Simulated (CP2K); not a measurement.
**C3H10AlB (SMILES B[CH2][Al]([CH3])[CH3]) at PM6**

What is the energy change on altering one bond length of C3H10AlB at PM6? 

The results are computed with CP2K 2026.2.

1 further run of the same task is left out (it didn't finish).

## (1) The molecule

The species is C3H10AlB (15 atoms), meant as a singlet with charge 0. As SMILES, `B[CH2][Al]([CH3])[CH3]`. Geometry: a rough force-field guess.

Bond lengths: B1–C2 1.541 Å, C2–Al3 2.000 Å, Al3–C4 2.035 Å, Al3–C5 1.970 Å, B1–H6 1.259 Å, B1–H7 1.155 Å, C2–H8 1.111 Å, C2–H9 1.151 Å, C4–H10 1.055 Å, C4–H11 1.160 Å, C4–H12 1.088 Å, C5–H13 1.120 Å, C5–H14 1.141 Å, C5–H15 1.088 Å. Some angles: B1–C2–Al3 109.8°, C2–Al3–C4 118.9°, C2–Al3–C5 120.9°, C4–Al3–C5 120.0°, B1–C2–H8 110.1°, B1–C2–H9 109.6°, Al3–C2–H8 109.1°, Al3–C2–H9 111.0°, C2–B1–H6 116.8°, C2–B1–H7 121.2°.

## (2) The energy at PM6

molecule.pdb

```
HETATM    1 B    MOL A   1      -1.418  -0.447   1.974  1.00  0.00           B
HETATM    2 C    MOL A   1       0.081  -0.300   1.648  1.00  0.00           C
HETATM    3 Al   MOL A   1       0.318   0.061  -0.305  1.00  0.00          AL
HETATM    4 C    MOL A   1       1.449  -1.219  -1.411  1.00  0.00           C
HETATM    5 C    MOL A   1      -0.421   1.690  -1.131  1.00  0.00           C
HETATM    6 H    MOL A   1      -2.104   0.609   1.980  1.00  0.00           H
HETATM    7 H    MOL A   1      -2.011  -1.384   1.651  1.00  0.00           H
HETATM    8 H    MOL A   1       0.622  -1.234   1.913  1.00  0.00           H
HETATM    9 H    MOL A   1       0.532   0.548   2.282  1.00  0.00           H
HETATM   10 H    MOL A   1       2.409  -1.322  -0.987  1.00  0.00           H
HETATM   11 H    MOL A   1       0.866  -2.220  -1.356  1.00  0.00           H
HETATM   12 H    MOL A   1       1.431  -0.856  -2.437  1.00  0.00           H
HETATM   13 H    MOL A   1      -0.048   2.621  -0.633  1.00  0.00           H
HETATM   14 H    MOL A   1      -1.550   1.700  -0.967  1.00  0.00           H
HETATM   15 H    MOL A   1      -0.177   1.704  -2.191  1.00  0.00           H
END
```

molecule.inp

```
&GLOBAL
  PROJECT_NAME molecule
  RUN_TYPE ENERGY
  PRINT_LEVEL MEDIUM
&END GLOBAL
&FORCE_EVAL
  METHOD QUICKSTEP
  &DFT
    &QS
      METHOD PM6
      EPS_DEFAULT 1.0E-10
      &SE
        &COULOMB
          CUTOFF [angstrom] 50
          RC_RANGE [angstrom] 0
        &END COULOMB
        &EXCHANGE
          CUTOFF [angstrom] 50
          RC_RANGE [angstrom] 0
        &END EXCHANGE
      &END SE
    &END QS
    &POISSON
      PERIODIC NONE
      POISSON_SOLVER ANALYTIC
    &END POISSON
    &SCF
      SCF_GUESS ATOMIC
      EPS_SCF 1.0E-06
      MAX_SCF 100
      ADDED_MOS 8
      &DIAGONALIZATION
        ALGORITHM STANDARD
      &END DIAGONALIZATION
      &MIXING
        METHOD DIRECT_P_MIXING
        ALPHA 0.4
      &END MIXING
    &END SCF
    &PRINT
      &MOMENTS
        PERIODIC F
        REFERENCE COM
        MAX_MOMENT 1
      &END MOMENTS
      &MO ON
        ENERGIES T
        OCCUPATION_NUMBERS T
        NDIGITS 6
        &EACH
          QS_SCF 0
        &END EACH
        ADD_LAST NUMERIC
      &END MO
      &HIRSHFELD OFF
      &END HIRSHFELD
    &END PRINT
  &END DFT
  &SUBSYS
    &CELL
      ABC 16.5 16.8 16.7
      PERIODIC NONE
    &END CELL
    &TOPOLOGY
      COORD_FILE_NAME molecule.pdb
      COORD_FILE_FORMAT PDB
      CONN_FILE_FORMAT OFF
      &CENTER_COORDINATES
      &END CENTER_COORDINATES
    &END TOPOLOGY
  &END SUBSYS
&END FORCE_EVAL
```

The run is started by

```console
OMP_NUM_THREADS=1 cp2k.psmp molecule.inp > molecule.out
```

Log (excerpt; [...] marks lines left out):

```text
CP2K| version string:                                       CP2K version 2026.2
[...]
 GLOBAL| Method name                                                        CP2K
[...]
 GLOBAL| Run type                                                         ENERGY
[...]
                             - Atoms:                                         15
[...]
                             - Spherical basis functions:                     35
[...]
 Number of electrons:                                                         28
[...]
     1 P_Mix/Diag. 0.40E+00    0.0     0.82014257       -13.9874322592 -1.40E+01
[...]
    16 DIIS/Diag.  0.29E-06    0.0     0.00000068       -22.4008885777 -5.39E-12
  *** SCF run converged in    16 steps ***
  Core-core repulsion energy [eV]:                           1733.01093121209965
  Core Hamiltonian energy [eV]:                              -967.61566778072677
  Two-electron integral energy [eV]:                        -2749.90888249351883
  Electronic energy [eV]:                                   -2342.57010902748607
  Total energy [eV]:                                         -609.55917781538653
  Atomic reference energy [eV]:                               609.82958721167995
  Heat of formation [kcal/mol]:                                 6.23578931147868
[...]
 SE_DIPOLE| Moment [Debye]         -0.41547832      -0.22983522       0.09551896
 SE_DIPOLE| Derivative [a.u.]       0.00000000       0.00000000       0.00000000
 ENERGY| Total FORCE_EVAL ( QS ) energy [hartree]            -22.400888577686935
[...]
```

It took 0.82 s on 1 thread of Intel Xeon 6975P-C (Granite Rapids), shared host; peak memory 0.19 GiB.

## (3) The distorted shape, same level

molecule.pdb

```
HETATM    1 B    MOL A   1      -0.975  -1.424   2.470  1.00  0.00           B
HETATM    2 C    MOL A   1       0.524  -1.278   2.144  1.00  0.00           C
HETATM    3 Al   MOL A   1       0.762  -0.917   0.191  1.00  0.00          AL
HETATM    4 C    MOL A   1       1.893  -2.197  -0.915  1.00  0.00           C
HETATM    5 C    MOL A   1      -0.421   1.690  -1.131  1.00  0.00           C
HETATM    6 H    MOL A   1      -1.660  -0.368   2.476  1.00  0.00           H
HETATM    7 H    MOL A   1      -1.568  -2.362   2.147  1.00  0.00           H
HETATM    8 H    MOL A   1       1.065  -2.211   2.409  1.00  0.00           H
HETATM    9 H    MOL A   1       0.975  -0.430   2.778  1.00  0.00           H
HETATM   10 H    MOL A   1       2.853  -2.299  -0.491  1.00  0.00           H
HETATM   11 H    MOL A   1       1.309  -3.197  -0.860  1.00  0.00           H
HETATM   12 H    MOL A   1       1.874  -1.834  -1.941  1.00  0.00           H
HETATM   13 H    MOL A   1      -0.048   2.621  -0.633  1.00  0.00           H
HETATM   14 H    MOL A   1      -1.550   1.700  -0.967  1.00  0.00           H
HETATM   15 H    MOL A   1      -0.177   1.704  -2.191  1.00  0.00           H
END
```

mol.inp

```
&GLOBAL
  PROJECT_NAME mol
  RUN_TYPE ENERGY
  PRINT_LEVEL MEDIUM
&END GLOBAL

&FORCE_EVAL
  METHOD QS
  &DFT
    &QS
      METHOD PM6
      EPS_DEFAULT 1.0E-10
      &SE
        &COULOMB
          CUTOFF [angstrom] 50
          RC_RANGE [angstrom] 0
        &END COULOMB
        &EXCHANGE
          CUTOFF [angstrom] 50
          RC_RANGE [angstrom] 0
        &END EXCHANGE
      &END SE
    &END QS
    &POISSON
      PERIODIC NONE
      POISSON_SOLVER ANALYTIC
    &END POISSON
    &SCF
      SCF_GUESS ATOMIC
      EPS_SCF 1.0E-06
      MAX_SCF 100
      ADDED_MOS 8
      &DIAGONALIZATION
        ALGORITHM STANDARD
      &END DIAGONALIZATION
      &MIXING
        METHOD DIRECT_P_MIXING
        ALPHA 0.4
      &END MIXING
    &END SCF
    &PRINT
      &MOMENTS
        PERIODIC F
        REFERENCE COM
        MAX_MOMENT 1
      &END MOMENTS
      &MO ON
        ENERGIES T
        OCCUPATION_NUMBERS T
        NDIGITS 6
        &EACH
          QS_SCF 0
        &END EACH
        ADD_LAST NUMERIC
      &END MO
      &HIRSHFELD OFF
      &END HIRSHFELD
    &END PRINT
  &END DFT
  &SUBSYS
    &CELL
      ABC 16.5 17.8 17
      PERIODIC NONE
    &END CELL
    &TOPOLOGY
      COORD_FILE_NAME molecule.pdb
      COORD_FILE_FORMAT PDB
      CONN_FILE_FORMAT OFF
      &CENTER_COORDINATES
      &END CENTER_COORDINATES
    &END TOPOLOGY
  &END SUBSYS
&END FORCE_EVAL
```

The run is started by

```console
OMP_NUM_THREADS=1 cp2k.psmp -i mol.inp > mol.out 2>&1
```

Log (excerpt; [...] marks lines left out):

```text
CP2K| version string:                                       CP2K version 2026.2
[...]
 GLOBAL| Method name                                                        CP2K
[...]
 GLOBAL| Run type                                                         ENERGY
[...]
                             - Atoms:                                         15
[...]
                             - Spherical basis functions:                     35
[...]
 Number of electrons:                                                         28
[...]
     1 P_Mix/Diag. 0.40E+00    0.0     0.84365297       -14.1998982993 -1.42E+01
[...]
    18 DIIS/Diag.  0.16E-06    0.0     0.00000077       -22.2193466971 -8.21E-12
  *** SCF run converged in    18 steps ***
  Core-core repulsion energy [eV]:                           1609.71312810421750
  Core Hamiltonian energy [eV]:                              -954.65396967365643
  Two-electron integral energy [eV]:                        -2519.35666089469396
  Electronic energy [eV]:                                   -2214.33230012100375
  Total energy [eV]:                                         -604.61917201678602
  Atomic reference energy [eV]:                               609.82958721167995
  Heat of formation [kcal/mol]:                               120.15503834576538
[...]
 SE_DIPOLE| Moment [Debye]         -1.56097512       2.40199557      -1.23097492
 SE_DIPOLE| Derivative [a.u.]       0.00000000       0.00000000       0.00000000
 ENERGY| Total FORCE_EVAL ( QS ) energy [hartree]            -22.219346697103369
[...]
```

It took 0.84 s on 1 thread of Intel Xeon 6975P-C (Granite Rapids), shared host; peak memory 0.19 GiB.

## (4) Outcome

Level: PM6.

| quantity | value |
| --- | --- |
| first shape: total energy | -22.40089 Eh |
| first shape: dipole moment | 0.48 D |
| first shape: HOMO energy | -9.97 eV |
| first shape: LUMO energy | 0.27 eV |
| first shape: HOMO–LUMO gap | 10.23 eV |
| first shape: heat of formation | 6.2 kcal/mol |
| distorted shape: total energy | -22.21935 Eh |
| distorted shape: dipole moment | 3.12 D |
| distorted shape: HOMO energy | -6.85 eV |
| distorted shape: LUMO energy | -1.01 eV |
| distorted shape: HOMO–LUMO gap | 5.85 eV |
| distorted shape: heat of formation | 120.2 kcal/mol |
| energy change with the Al3–C5 bond stretched from 1.970 to 3.153 Å | 4.940 eV |

What this shows: One bond (distorted shape) is far stretched, which a spin-restricted single reference describes badly. With the Al3–C5 bond stretched from 1.970 to 3.153 Å the energy rises by 4.94 eV (114 kcal/mol). The first shape isn't relaxed at this level, so the change isn't measured from a minimum. A restricted reference can't describe the breaking bond well at this length.
